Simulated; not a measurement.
# CH5InSZn: geometry optimisation

Aim: relax CH5InSZn at this level.

Method: RKS PBE-D4/def2-SVP; program: unnamed code.

### Step 1. The starting structure

SMILES `S[CH2][InH][ZnH]`, 9 atoms, charge 0, spin multiplicity 1.

Atoms are counted from 1 here; the program's logs count them from 0.

Bond lengths: S1–C2 1.844 Å, S1–H5 1.368 Å, C2–In3 2.281 Å, C2–H6 1.109 Å, C2–H7 1.112 Å, In3–Zn4 2.619 Å, In3–H8 1.767 Å, Zn4–H9 1.576 Å. Angles: C2–S1–H5 98.4°, S1–C2–In3 103.8°, S1–C2–H6 109.8°, S1–C2–H7 103.6°, In3–C2–H6 121.7°, In3–C2–H7 109.2°, H6–C2–H7 107.3°, C2–In3–Zn4 86.3°, C2–In3–H8 116.8°, Zn4–In3–H8 155.8°, In3–Zn4–H9 170.5°.

As a file:

```xyz
9
CH5InSZn
S    -0.17039    1.11864   -1.19366
C     0.39870    1.08648    0.56000
In    0.03006   -1.06783    1.21321
Zn    0.00105   -1.65842   -1.33776
H    -1.50353    0.90613   -0.97455
H    -0.03652    1.94491    1.11192
H     1.49381    1.26276    0.48314
H    -0.26727   -1.33963    2.93398
H     0.05411   -2.25305   -2.79627
```

### Step 2. Relaxation

input.yaml reads:

```yaml
crystal:
  periodic: [false, false, false]
  atoms:
    - { symbol: S, position_ang: [-0.17039, 1.118644, -1.193659] }
    - { symbol: C, position_ang: [0.398696, 1.086479, 0.559999] }
    - { symbol: In, position_ang: [0.03006, -1.067832, 1.213205] }
    - { symbol: Zn, position_ang: [0.001046, -1.658421, -1.337757] }
    - { symbol: H, position_ang: [-1.503529, 0.906134, -0.974555] }
    - { symbol: H, position_ang: [-0.036521, 1.944907, 1.111923] }
    - { symbol: H, position_ang: [1.493814, 1.262763, 0.483143] }
    - { symbol: H, position_ang: [-0.267273, -1.339628, 2.93398] }
    - { symbol: H, position_ang: [0.054105, -2.253046, -2.796268] }
basis:
  gaussian: { orbitals: def2-SVP }
hamiltonian:
  xc: pbe
  dispersion: d4
output:
  forces: true
relax:
  f_tol: 0.003
  max_steps: 120
```

Run with:

```
> dft run input.yaml --threads 1 --pin off --max-ram 2560MiB --backend cpu --events-out ev --progress --plain --runs-dir out
```

Standard output:

```text
Warning: RAYON_NUM_THREADS=1 ignored (pool sized by the plan → 1); use --threads N
The last accepted step is kept in <dir> (removed where the run ends without a failure and the disk answers)
Engine: dft, aarch64-unknown-linux-gnu
Functional definition: PBE
  parameter kappa = 0.804
  parameter beta = 0.06672455060314922
  exchange = pbe_x(kappa = kappa, mu = beta*pi^2/3)
  correlation = pbe_c(beta = beta)
1327 factors; their error is unknown
mean field evaluation 1: about -65511.9524 eV, gradient 6.6e1 eV
mean field evaluation 2: about -65469.9307 eV, gradient 1.2e2 eV
mean field evaluation 4: about -65521.2922 eV, gradient 1.3e1 eV
mean field evaluation 8: about -65521.6722 eV, gradient 2.4e-1 eV
mean field evaluation 16: about -65521.6187 eV, gradient 2.9e-4 eV
mean field -65521.61869745 eV, -2407.8750749830 hartree, gradient 2.2e-5 eV, S^2 0.000000; 0 other end points of the search recorded, 0 dependent functions left out
the calculation of the forces begins
reference -65521.61875112 eV, -2407.8750769554 hartree; 39, 39 occupied and 75, 75 virtual orbitals, 1327 factors
relax step   1: F+E_penalty+E_count = -65521.85886769 eV  Δ(F+E_penalty+E_count) = +0.000e0 eV  max|allowed force component| = 2.878e-2 eV/Å  Δτ_max = 0.0000 Å  (28 SCF iters, accepted)
these checks for a lower state are left out or cut short: starts, cluster_reference, orbital_swaps, neighbouring_geometries, increment
1327 factors; their error is unknown
mean field -65521.61863975 eV, -2407.8750728627 hartree, gradient 1.4e-5 eV, S^2 0.000000; 0 other end points of the search recorded, 0 dependent functions left out
the calculation of the forces begins
reference -65521.61869342 eV, -2407.8750748348 hartree; 39, 39 occupied and 75, 75 virtual orbitals, 1327 factors
relax step   2: F+E_penalty+E_count = -65521.85889936 eV  Δ(F+E_penalty+E_count) = -3.167e-5 eV  max|allowed force component| = 1.878e-2 eV/Å  Δτ_max = 0.0058 Å  (22 SCF iters, accepted)
these checks for a lower state are left out or cut short: starts, cluster_reference, orbital_swaps, neighbouring_geometries, increment
1327 factors; their error is unknown
mean field -65521.61866797 eV, -2407.8750738998 hartree, gradient 5.6e-6 eV, S^2 0.000000; 0 other end points of the search recorded, 0 dependent functions left out
the calculation of the forces begins
reference -65521.61872164 eV, -2407.8750758720 hartree; 39, 39 occupied and 75, 75 virtual orbitals, 1327 factors
relax step   3: F+E_penalty+E_count = -65521.85893823 eV  Δ(F+E_penalty+E_count) = -3.887e-5 eV  max|allowed force component| = 1.254e-2 eV/Å  Δτ_max = 0.0018 Å  (22 SCF iters, accepted)
these checks for a lower state are left out or cut short: starts, cluster_reference, orbital_swaps, neighbouring_geometries, increment
1327 factors; their error is unknown
mean field evaluation 32: about -65521.6748 eV, gradient 2.1e-1 eV
mean field -65521.61868393 eV, -2407.8750744860 hartree, gradient 2.3e-5 eV, S^2 0.000000; 0 other end points of the search recorded, 0 dependent functions left out
the calculation of the forces begins
reference -65521.61873759 eV, -2407.8750764581 hartree; 39, 39 occupied and 75, 75 virtual orbitals, 1327 factors
relax step   4: F+E_penalty+E_count = -65521.85893533 eV  Δ(F+E_penalty+E_count) = +2.898e-6 eV  max|allowed force component| = 1.249e-2 eV/Å  Δτ_max = 0.0019 Å  (22 SCF iters, rejected (line search))
these checks for a lower state are left out or cut short: starts, cluster_reference, orbital_swaps, neighbouring_geometries, increment
1327 factors; their error is unknown
mean field -65521.61867838 eV, -2407.8750742821 hartree, gradient 2.4e-5 eV, S^2 0.000000; 0 other end points of the search recorded, 0 dependent functions left out
the calculation of the forces begins
reference -65521.61873205 eV, -2407.8750762544 hartree; 39, 39 occupied and 75, 75 virtual orbitals, 1327 factors
relax step   5: F+E_penalty+E_count = -65521.85894857 eV  Δ(F+E_penalty+E_count) = -1.033e-5 eV  max|allowed force component| = 5.710e-3 eV/Å  Δτ_max = 0.0009 Å  (21 SCF iters, accepted)
these checks for a lower state are left out or cut short: starts, cluster_reference, orbital_swaps, neighbouring_geometries, increment
1327 factors; their error is unknown
mean field -65521.61866249 eV, -2407.8750736984 hartree, gradient 8.6e-6 eV, S^2 0.000000; 0 other end points of the search recorded, 0 dependent functions left out
the calculation of the forces begins
reference -65521.61871616 eV, -2407.8750756706 hartree; 39, 39 occupied and 75, 75 virtual orbitals, 1327 factors
relax step   6: F+E_penalty+E_count = -65521.85895553 eV  Δ(F+E_penalty+E_count) = -6.967e-6 eV  max|allowed force component| = 3.816e-3 eV/Å  Δτ_max = 0.0023 Å  (22 SCF iters, accepted)
these checks for a lower state are left out or cut short: starts, cluster_reference, orbital_swaps, neighbouring_geometries, increment
1327 factors; their error is unknown
mean field -65521.61864594 eV, -2407.8750730902 hartree, gradient 1.0e-5 eV, S^2 0.000000; 0 other end points of the search recorded, 0 dependent functions left out
the calculation of the forces begins
reference -65521.61869961 eV, -2407.8750750624 hartree; 39, 39 occupied and 75, 75 virtual orbitals, 1327 factors
relax step   7: F+E_penalty+E_count = -65521.85896119 eV  Δ(F+E_penalty+E_count) = -5.660e-6 eV  max|allowed force component| = 4.951e-3 eV/Å  Δτ_max = 0.0030 Å  (23 SCF iters, accepted)
these checks for a lower state are left out or cut short: starts, cluster_reference, orbital_swaps, neighbouring_geometries, increment
1327 factors; their error is unknown
mean field -65521.61862551 eV, -2407.8750723394 hartree, gradient 2.5e-5 eV, S^2 0.000000; 0 other end points of the search recorded, 0 dependent functions left out
the calculation of the forces begins
reference -65521.61867917 eV, -2407.8750743114 hartree; 39, 39 occupied and 75, 75 virtual orbitals, 1327 factors
relax step   8: F+E_penalty+E_count = -65521.85896846 eV  Δ(F+E_penalty+E_count) = -7.271e-6 eV  max|allowed force component| = 5.278e-3 eV/Å  Δτ_max = 0.0056 Å  (22 SCF iters, accepted)
these checks for a lower state are left out or cut short: starts, cluster_reference, orbital_swaps, neighbouring_geometries, increment
1327 factors; their error is unknown
mean field evaluation 64: about -65521.6186 eV, gradient 7.5e-5 eV
mean field -65521.61861725 eV, -2407.8750720357 hartree, gradient 1.2e-5 eV, S^2 0.000000; 0 other end points of the search recorded, 0 dependent functions left out
the calculation of the forces begins
reference -65521.61867091 eV, -2407.8750740076 hartree; 39, 39 occupied and 75, 75 virtual orbitals, 1327 factors
relax step   9: F+E_penalty+E_count = -65521.85897109 eV  Δ(F+E_penalty+E_count) = -2.627e-6 eV  max|allowed force component| = 1.992e-3 eV/Å  Δτ_max = 0.0036 Å  (22 SCF iters, accepted)
1327 factors; their error is unknown
mean field -65521.61861725 eV, -2407.8750720357 hartree, gradient 1.2e-5 eV, S^2 0.000000; 1 other end points of the search recorded, 0 dependent functions left out
the calculation of the forces begins
reference -65521.61867091 eV, -2407.8750740076 hartree; 39, 39 occupied and 75, 75 virtual orbitals, 1327 factors
Total energy: -65521.85902475 eV, -2407.8839068483 hartree
Atom 0 at    -0.181836     1.119569    -1.188739 Å, force    -0.001048     0.000309    -0.001355 eV/Å
Atom 1 at     0.401925     1.086517     0.557952 Å, force     0.001730    -0.000624     0.001992 eV/Å
Atom 2 at     0.028567    -1.066971     1.211626 Å, force    -0.000802     0.000323    -0.000473 eV/Å
Atom 3 at     0.004530    -1.655120    -1.338659 Å, force     0.001167    -0.000293    -0.000066 eV/Å
Atom 4 at    -1.510854     0.896212    -0.959957 Å, force     0.000293     0.000390     0.000239 eV/Å
Atom 5 at    -0.023044     1.947360     1.113011 Å, force    -0.000344    -0.000093    -0.000408 eV/Å
Atom 6 at     1.496484     1.255344     0.470447 Å, force    -0.000857    -0.000210    -0.000032 eV/Å
Atom 7 at    -0.281537    -1.333832     2.931204 Å, force     0.000295     0.000235    -0.000139 eV/Å
Atom 8 at     0.065773    -2.249079    -2.796873 Å, force    -0.000434    -0.000037     0.000242 eV/Å
Dipole moment:    -0.070951     0.197171     0.150108 e Å
```

Run time: 51 s. Hardware: 1 thread of Arm Neoverse V1, shared host; peak memory 0.16 GiB.

Relaxation path:

```
step  energy from step 1 (eV)  largest force component (eV/Å)
   1                   0.0000                          0.0288
   2                   0.0000                          0.0188
   3                  -0.0001                          0.0125
   4                  -0.0001                          0.0125
   5                  -0.0001                          0.0057
   6                  -0.0001                          0.0038
   7                  -0.0001                          0.0050
   8                  -0.0001                          0.0053
   9                  -0.0001                          0.0020
```

Bond lengths before and after, largest changes first:

```
   bond  before (Å)  after (Å)  change (Å)
  S1–C2       1.844      1.842      -0.002
In3–Zn4       2.619      2.617      -0.001
  C2–H7       1.112      1.111      -0.001
  S1–H5       1.368      1.367      -0.001
  C2–H6       1.109      1.109      -0.001
 In3–H8       1.767      1.768      +0.000
 Zn4–H9       1.576      1.576      -0.000
 C2–In3       2.281      2.281      +0.000
```

### Step 3. Outcome

| quantity | value |
| --- | --- |
| energy gained | 0.0001 eV |
| root mean square move | 0.012 Å |
| dipole moment | 1.24 D |

In words: Bond lengths: S1–C2 1.842 Å, S1–H5 1.367 Å, C2–In3 2.281 Å, C2–H6 1.109 Å, C2–H7 1.111 Å, In3–Zn4 2.617 Å, In3–H8 1.768 Å, Zn4–H9 1.576 Å. Angles: C2–S1–H5 98.4°, S1–C2–In3 103.7°, S1–C2–H6 109.8°, S1–C2–H7 103.6°, In3–C2–H6 121.8°, In3–C2–H7 109.1°, H6–C2–H7 107.4°, C2–In3–Zn4 86.2°, C2–In3–H8 116.7°, Zn4–In3–H8 155.8°, In3–Zn4–H9 170.4°. No frequencies were computed here.
